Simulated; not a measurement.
# CH6OSn: molecular dynamics, part 2 of 2

Purpose: to follow the molecule's vibrations and see whether its bonds hold. The start is relaxed first. Runs: 100 steps of 0.5 fs at constant energy (fourth-order Milne integrator), with velocities drawn for 200 K; 100 steps of 1 fs under a Langevin thermostat at 700 K; 100 steps of 0.5 fs under a Nosé-Hoover thermostat at 2000 K. SMILES of the start: [CH3][SnH2][OH].

RKS PBE0-D4/def2-SVP. The steps go on from the part before.

### Step 10. Snapshots as a file

Positions (Å) and forces (eV/Å):

```xyz
9
time_fs=12.0 T=405 dE=0.2007
Sn   -0.041   -0.027   -0.105    0.292   -0.526    0.860
O     0.127   -0.107    1.880    0.714    0.204   -0.163
H    -0.619   -0.236    2.459   -0.534   -0.046   -0.020
C     1.984   -0.090   -0.694    0.245    1.245    0.785
H     2.478   -1.035   -0.841   -0.040   -0.798   -0.154
H     2.087    0.547   -1.556    0.128    0.204   -0.940
H     2.542    0.462    0.082   -0.054   -0.193    0.166
H    -0.938    1.303   -0.553   -0.223    0.766   -0.199
H    -0.887   -1.378   -0.557   -0.528   -0.855   -0.335
9
time_fs=25.0 T=378 dE=0.3926
Sn   -0.063   -0.070   -0.096   -0.066   -0.378   -0.110
O     0.177   -0.064    1.934   -0.300   -0.334   -0.638
H    -0.537   -0.510    2.422    0.286    0.208   -0.346
C     2.086   -0.083   -0.700   -0.540   -0.774    0.086
H     2.271   -1.136   -1.029   -0.105    0.565   -0.009
H     2.501    0.622   -1.493   -0.629   -0.521    1.280
H     2.490   -0.044    0.342    0.319    0.529   -0.767
H    -1.078    1.280   -0.464    0.237    0.068    0.007
H    -1.081   -1.464   -0.697    0.798    0.637    0.497
9
time_fs=38.0 T=515 dE=0.3715
Sn   -0.051   -0.074   -0.130    1.085   -0.213    1.112
O     0.257   -0.061    1.902   -0.084    0.069   -0.758
H    -0.339   -0.601    2.438   -0.002    0.092   -0.335
C     2.092   -0.142   -0.733    0.738    0.796    0.560
H     2.191   -1.111   -1.286    0.174    0.459    0.574
H     2.588    0.678   -1.381   -1.108   -1.010    0.961
H     2.627   -0.139    0.310   -0.864   -0.287   -1.848
H    -1.111    1.231   -0.479    0.120   -0.014   -0.111
H    -0.743   -1.624   -0.441   -0.058    0.108   -0.156
9
time_fs=50.0 T=508 dE=0.3934
Sn   -0.026   -0.078   -0.159   -0.473    0.381   -0.580
O     0.257   -0.023    1.838    0.074    0.471   -0.522
H    -0.254   -0.632    2.373   -0.297   -0.136   -0.083
C     2.001   -0.227   -0.792    0.267   -0.149    1.156
H     2.160   -1.136   -1.371   -0.093   -0.387   -0.023
H     2.423    0.586   -1.351    0.212    0.858   -0.363
H     2.518   -0.303    0.198   -0.042   -0.043   -0.647
H    -1.008    1.317   -0.957    0.754   -1.190    0.977
H    -0.591   -1.673   -0.530   -0.401    0.196    0.085
9
time_fs=62.0 T=330 dE=0.6473
Sn   -0.023   -0.096   -0.158    0.833   -2.424   -1.004
O     0.334   -0.036    1.767    1.440    1.283   -0.546
H    -0.376   -0.451    2.184   -1.927   -1.079    1.587
C     1.999   -0.240   -0.790   -0.214   -1.804    0.820
H     2.233   -1.278   -1.118   -0.369    0.535   -0.618
H     2.262    0.530   -1.479    0.603    0.625   -0.737
H     2.568   -0.243    0.136    0.341    0.777    0.429
H    -0.865    0.908   -1.089   -1.023    1.782   -0.492
H    -0.904   -1.575   -0.629    0.317    0.306    0.561
9
time_fs=75.0 T=450 dE=0.5449
Sn   -0.030   -0.104   -0.154    1.039    1.385   -2.446
O     0.341   -0.056    1.760   -1.100   -0.686    1.340
H    -0.366   -0.569    2.216    0.777    0.618   -0.138
C     2.118   -0.228   -0.776   -1.675   -1.454    0.833
H     2.167   -1.224   -1.247    0.275   -0.402    0.795
H     2.556    0.327   -1.550    0.263    1.934   -1.335
H     2.700   -0.093    0.145    0.010   -0.436    0.005
H    -0.875    1.314   -0.893    0.420   -0.552    0.723
H    -1.010   -1.386   -0.707   -0.009   -0.406    0.225
9
time_fs=88.0 T=749 dE=0.6948
Sn   -0.018   -0.113   -0.146    1.189    0.860   -0.685
O     0.284    0.003    1.778    0.791    0.070    0.853
H    -0.430   -0.169    2.386   -0.392   -0.087    0.107
C     2.234   -0.278   -0.814   -1.849   -1.210    1.843
H     2.552   -1.249   -1.257   -0.489    0.617   -0.208
H     2.387    0.610   -1.380    0.643    0.792   -0.772
H     2.676   -0.242    0.205   -0.044    0.332   -0.410
H    -0.824    1.554   -0.349    0.506   -1.431   -0.363
H    -0.831   -1.609   -0.315   -0.355    0.058   -0.363
9
time_fs=100.0 T=634 dE=0.6451
Sn    0.024   -0.106   -0.127   -0.201   -2.525    0.388
O     0.293    0.055    1.791   -0.567    0.411    2.155
H    -0.450    0.341    2.373    0.859   -0.369   -0.903
C     2.050   -0.336   -0.716    0.987    1.950   -0.779
H     2.396   -1.064   -1.456   -0.159   -0.711    0.435
H     2.085    0.581   -1.360    0.217   -0.121    0.265
H     2.824   -0.093    0.078   -0.998   -0.696   -0.489
H    -0.523    1.405   -0.463   -0.620    0.897   -0.750
H    -0.989   -1.625   -0.243    0.483    1.163   -0.321
```

On run 2: Against a set 700 K the second half averages 582 K, going from 508 to 634 K over that half. The bonding pattern survives the run.

### Step 11. Run 3

100 steps of 0.5 fs under a Nosé-Hoover thermostat at 2000 K, starting from the last frame of an earlier run, with new velocities.

input.yaml

```yaml
crystal:
  periodic: [false, false, false]
  atoms:
    - { symbol: Sn, position_ang: [0.023498, -0.105982, -0.126754] }
    - { symbol: O, position_ang: [0.292862, 0.054738, 1.791228] }
    - { symbol: H, position_ang: [-0.450151, 0.341177, 2.373467] }
    - { symbol: C, position_ang: [2.049854, -0.336414, -0.715473] }
    - { symbol: H, position_ang: [2.396291, -1.063921, -1.456068] }
    - { symbol: H, position_ang: [2.085243, 0.58083, -1.360321] }
    - { symbol: H, position_ang: [2.823984, -0.092587, 0.077899] }
    - { symbol: H, position_ang: [-0.523248, 1.405023, -0.462834] }
    - { symbol: H, position_ang: [-0.989158, -1.624981, -0.243448] }
basis:
  gaussian: { orbitals: def2-SVP }
hamiltonian:
  xc: pbe0
  dispersion: d4
md:
  timestep: 0.5
  n_steps: 100
  ensemble: nvt_nose_hoover
  temperature: 2000.0
  initial_velocities: maxwell_boltzmann
  seed: 487
  nose_hoover: { tau: 50.0, chain_length: 3 }
```

On the command line:

```sh
$ dft run input.yaml --threads 1 --pin off --max-ram 2048MiB --backend cpu --events-out ev --progress --plain --runs-dir out
```

The program printed (excerpt; [...] marks lines left out):

```text
Warning: RAYON_NUM_THREADS=1 ignored (pool sized by the plan → 1); use --threads N
[...]
Functional definition: PBE0
[...]
1001 factors; integrals over basis functions are off by at most 3.3e-4 eV
[...]
mean field -9006.42189386 eV, -330.9798998273 hartree, gradient 7.4e-6 eV, S^2 0.000000; 0 other end points of the search recorded, 0 dependent functions left out
[...]
reference -9006.42192382 eV, -330.9799009284 hartree; 21, 21 occupied and 63, 63 virtual orbitals, 1001 factors
md step     0: t =     0.00 fs  T =  2000.0 K  F+E_penalty+E_count = -9006.54289302 eV  E_kin = 1.809640 eV  conserved = -9004.73325303 eV  (25 SCF iters)
[...]
md step    12: t =     6.00 fs  T =  1805.2 K  F+E_penalty+E_count = -9006.35988328 eV  E_kin = 1.633337 eV  conserved = -9004.72974173 eV  (29 SCF iters, 3 dispersion substeps)
[...]
md step    24: t =    12.00 fs  T =  1442.3 K  F+E_penalty+E_count = -9006.01925313 eV  E_kin = 1.305011 eV  conserved = -9004.72744802 eV  (30 SCF iters, 3 dispersion substeps)
[...]
md step    36: t =    18.00 fs  T =  1429.4 K  F+E_penalty+E_count = -9005.99116499 eV  E_kin = 1.293385 eV  conserved = -9004.73066795 eV  (29 SCF iters, 3 dispersion substeps)
[...]
md step    48: t =    24.00 fs  T =  1039.0 K  F+E_penalty+E_count = -9005.59746585 eV  E_kin = 0.940113 eV  conserved = -9004.72190563 eV  (30 SCF iters, 3 dispersion substeps)
md step    49: t =    24.50 fs  T =   984.4 K  F+E_penalty+E_count = -9005.54394125 eV  E_kin = 0.890702 eV  conserved = -9004.72034932 eV  (29 SCF iters, 3 dispersion substeps)
```

### Step 12. The log goes on: dynamics from the last frame of an earlier run

The log, continued (excerpt; [...] marks lines left out):

```text
md step    50: t =    25.00 fs  T =  1042.9 K  F+E_penalty+E_count = -9005.59626312 eV  E_kin = 0.943677 eV  conserved = -9004.72236342 eV  (29 SCF iters, 3 dispersion substeps)
[...]
md step    62: t =    31.00 fs  T =  1735.2 K  F+E_penalty+E_count = -9006.16882409 eV  E_kin = 1.570061 eV  conserved = -9004.72624757 eV  (30 SCF iters, 3 dispersion substeps)
[...]
md step    74: t =    37.00 fs  T =  1382.0 K  F+E_penalty+E_count = -9005.77534817 eV  E_kin = 1.250433 eV  conserved = -9004.72309363 eV  (30 SCF iters, 3 dispersion substeps)
[...]
md step    86: t =    43.00 fs  T =  1767.2 K  F+E_penalty+E_count = -9006.04109046 eV  E_kin = 1.599013 eV  conserved = -9004.72917501 eV  (29 SCF iters, 3 dispersion substeps)
[...]
Total energy: -9006.19100447 eV, -330.9714147988 hartree
Atom 0 at     0.050817    -0.115124    -0.107366 Å, force     0.693694    -2.831607     0.698827 eV/Å
Atom 1 at    -0.016225     0.193582     1.864094 Å, force    -1.468838     2.471118    -1.651484 eV/Å
Atom 2 at     0.535944    -0.308201     2.397522 Å, force     1.728975    -1.667933     1.435646 eV/Å
Atom 3 at     2.059821    -0.325835    -0.989375 Å, force     1.052234     2.742870     0.392221 eV/Å
Atom 4 at     2.360352    -0.452017    -2.056830 Å, force    -0.865163    -0.215635     0.404737 eV/Å
Atom 5 at     2.501348     0.699991    -0.736849 Å, force    -0.553443    -0.542162    -0.557582 eV/Å
Atom 6 at     2.772478    -0.866695    -0.374157 Å, force    -0.194202    -1.120281     0.346948 eV/Å
Atom 7 at    -0.925357     1.119031    -0.721791 Å, force    -0.148180    -0.029246    -0.137149 eV/Å
Atom 8 at    -0.332060    -1.899715     0.244735 Å, force    -0.245076     1.192878    -0.932164 eV/Å
Dipole moment:     0.274296     0.016193    -0.326587 e Å
```

Run time: 5.6 min. Hardware: 1 thread of Arm Neoverse V2, shared host; peak memory 0.17 GiB.

### Step 13. Frames and traces

One step in 8; energies are changes from step 0:

| time (fs) | T (K) | potential energy change (meV/atom) | conserved energy change (meV/atom) |
| --- | --- | --- | --- |
| 0.0 | 2000 | 0.0 | 0.00 |
| 4.0 | 1698 | 31.2 | 0.66 |
| 8.0 | 1443 | 57.5 | 0.83 |
| 12.0 | 1442 | 58.2 | 0.65 |
| 16.0 | 1317 | 72.1 | 0.76 |
| 20.0 | 1120 | 94.1 | 1.10 |
| 24.0 | 1039 | 105.0 | 1.26 |
| 28.0 | 1762 | 34.8 | 0.33 |
| 32.0 | 1948 | 20.8 | 0.04 |
| 36.0 | 1356 | 86.6 | 1.02 |
| 40.0 | 1981 | 29.0 | 0.10 |
| 44.0 | 1889 | 45.0 | 0.03 |
| 48.0 | 1513 | 90.2 | 1.00 |
| 50.0 | 2059 | 39.1 | 0.28 |

time (fs), T (K) and a bar:
```
      0.0       2000 ############################
      2.0       1546 ###############
      4.5       1809 #######################
      6.5       1696 ###################
      8.5       1425 ###########
     11.0       1548 ###############
     13.0       1320 ########
     15.0       1134 ###
     17.5       1531 ##############
     19.5       1086 #
     21.5       1472 #############
     24.0       1039 
     26.0       1358 #########
     28.5       1745 #####################
     30.5       1625 #################
     32.5       1944 ###########################
     35.0       1507 ##############
     37.0       1382 ##########
     39.0       1945 ###########################
     41.5       1576 ################
     43.5       1878 #########################
     45.5       1444 ############
     48.0       1513 ##############
     50.0       2059 ##############################
```

### Step 14. Snapshots as a file

Extended XYZ, with forces in eV/Å:

```xyz
9
time_fs=6.0 T=1805 dE=0.1830
Sn    0.027   -0.116   -0.117    0.517    1.690   -1.089
O     0.256    0.062    1.796    1.876   -2.669   -0.674
H    -0.193    0.672    2.293   -1.973    2.462    1.804
C     2.036   -0.307   -0.768   -0.355    0.830   -0.062
H     2.395   -1.072   -1.464   -0.306    0.000   -0.114
H     1.908    0.698   -1.224    1.296   -0.331   -0.342
H     2.682   -0.244    0.107    0.232    0.122    0.188
H    -0.309    1.616   -0.700   -0.170   -1.373    0.390
H    -0.813   -1.394   -0.716   -1.117   -0.732   -0.099
9
time_fs=12.5 T=1380 dE=0.5815
Sn    0.032   -0.124   -0.110   -0.339    0.025   -2.679
O     0.215    0.064    1.835   -0.672    2.315    1.460
H     0.057    1.042    2.114    0.308   -2.649   -0.804
C     2.017   -0.254   -0.827    1.848   -0.306    1.703
H     2.293   -1.120   -1.524   -0.338    1.398    0.684
H     2.147    0.834   -1.210    0.405   -1.995    0.363
H     2.580   -0.426    0.226   -0.667    0.601   -2.494
H    -0.173    1.437   -0.840   -0.659    0.156    0.410
H    -0.914   -1.253   -1.190    0.114    0.455    1.357
9
time_fs=19.0 T=1147 dE=0.8191
Sn    0.036   -0.131   -0.111   -0.032    0.315   -1.555
O     0.161    0.079    1.900    0.410    3.135   -1.188
H     0.381    1.107    1.791   -0.682   -3.128    1.024
C     2.025   -0.212   -0.847   -2.063    0.010   -0.709
H     2.147   -0.957   -1.566    0.195   -1.759   -1.422
H     2.511    0.638   -1.216    0.184    2.161   -0.758
H     2.544   -0.458   -0.021    2.471   -1.381    3.328
H    -0.290    1.345   -0.847   -0.600    1.051    0.260
H    -1.026   -1.017   -1.192    0.119   -0.404    1.021
9
time_fs=25.0 T=1043 dE=0.9466
Sn    0.040   -0.137   -0.117    0.210    3.651    0.199
O     0.112    0.110    1.936   -1.886   -3.540   -1.282
H     0.572    0.883    1.810    1.949    3.442    0.447
C     2.041   -0.188   -0.859    4.053   -1.987   -0.273
H     2.024   -0.981   -1.726    0.148    1.209    1.440
H     2.748    0.670   -1.279   -2.209   -1.073    0.894
H     2.796   -0.669   -0.011   -2.015    0.903   -1.959
H    -0.582    1.554   -0.746    0.516   -1.218    0.712
H    -1.143   -0.955   -0.869   -0.767   -1.387   -0.177
9
time_fs=31.0 T=1735 dE=0.3741
Sn    0.043   -0.133   -0.122   -1.236    1.116    1.200
O     0.061    0.128    1.941    1.425    0.574   -1.001
H     0.790    0.809    2.058   -1.294   -1.167   -0.031
C     2.120   -0.212   -0.874   -3.928   -0.298   -0.219
H     1.937   -0.844   -1.687   -0.104   -1.053   -2.109
H     2.510    0.685   -1.204    0.872    2.373   -0.501
H     2.712   -0.784   -0.285    2.325   -1.627    2.665
H    -0.735    1.428   -0.440    0.405   -0.425   -0.352
H    -1.381   -1.257   -0.529    1.535    0.507    0.349
9
time_fs=37.5 T=1491 dE=0.6740
Sn    0.045   -0.126   -0.124    0.605   -1.399    2.480
O     0.018    0.150    1.915    3.225    0.854    1.547
H     0.875    0.492    2.448   -2.993   -1.298   -2.271
C     2.151   -0.265   -0.902   -1.320    0.148   -1.004
H     1.930   -0.759   -1.925    0.822    0.680    1.351
H     2.308    0.889   -1.080    0.588   -2.325    0.529
H     2.851   -0.940   -0.251   -1.146    1.692   -1.097
H    -0.829    1.246   -0.241   -0.563    1.274   -1.050
H    -1.145   -1.457   -0.065    0.782    0.375   -0.485
9
time_fs=44.0 T=1889 dE=0.4054
Sn    0.047   -0.121   -0.118    0.220    0.904    1.441
O    -0.004    0.171    1.888    0.347    0.461    0.051
H     0.704    0.037    2.532    0.017   -0.019   -0.525
C     2.113   -0.318   -0.956   -0.106    1.131    1.324
H     2.167   -0.556   -2.025    0.051   -0.197    0.081
H     2.360    0.744   -0.802    0.291    0.245   -0.584
H     2.899   -0.794   -0.296   -1.131   -0.300   -0.671
H    -1.024    1.372   -0.417    1.007   -1.365   -0.319
H    -0.634   -1.593    0.247   -0.696   -0.861   -0.798
9
time_fs=50.0 T=2059 dE=0.3519
Sn    0.051   -0.115   -0.107    0.694   -2.832    0.699
O    -0.016    0.194    1.864   -1.469    2.471   -1.651
H     0.536   -0.308    2.397    1.729   -1.668    1.436
C     2.060   -0.326   -0.989    1.052    2.743    0.392
H     2.360   -0.452   -2.057   -0.865   -0.216    0.405
H     2.501    0.700   -0.737   -0.553   -0.542   -0.558
H     2.772   -0.867   -0.374   -0.194   -1.120    0.347
H    -0.925    1.119   -0.722   -0.148   -0.029   -0.137
H    -0.332   -1.900    0.245   -0.245    1.193   -0.932
```

Reading of run 3. Against a set 2000 K the second half averages 1643 K with a spread of 240 K; 61 meV/atom has gone into potential energy, and a thermostat that acts over some 50 fs has not made it up in 50 fs. The conserved energy strays from its start by at most 1.50 meV/atom, 1.0 % of the mean kinetic energy, so a step of 0.5 fs is short enough over this time. The bonding pattern survives the run.

### Step 15. Summary of results

This closing draws on all 2 parts.

| quantity | value |
| --- | --- |
| relaxation of the start | 11 moves, 0.108 eV lower |
| run 1: length | 100 steps of 0.5 fs |
| run 1: temperature, first and last step | 200 and 69 K |
| run 1: temperature, second half | mean 100 K, from 53 to 145 K |
| run 1: potential energy, second half | +10 meV/atom from this run's first step |
| run 1: largest change of the total energy | 0.01 meV/atom |
| run 1: bonds formed or broken | 0 |
| run 2: length | 100 steps of 1 fs |
| run 2: temperature, first and last step | 622 and 634 K |
| run 2: temperature, second half | mean 582 K, from 324 to 981 K |
| run 2: potential energy, second half | +66 meV/atom from this run's first step |
| run 2: bonds formed or broken | 0 |
| run 3: length | 100 steps of 0.5 fs |
| run 3: temperature, first and last step | 2000 and 2059 K |
| run 3: temperature, second half | mean 1643 K, from 1043 to 2059 K |
| run 3: potential energy, second half | +61 meV/atom from this run's first step |
| run 3: largest change of the conserved energy | 1.50 meV/atom |
| run 3: bonds formed or broken | 0 |

**Reading.** Mean temperatures of the second halves: 100 K, 582 K, 1643 K. No bond formed or broke in any run. Averages from a run of 50 fs with 9 atoms are rough. The nuclei move classically, without zero-point motion, which matters most for hydrogen.
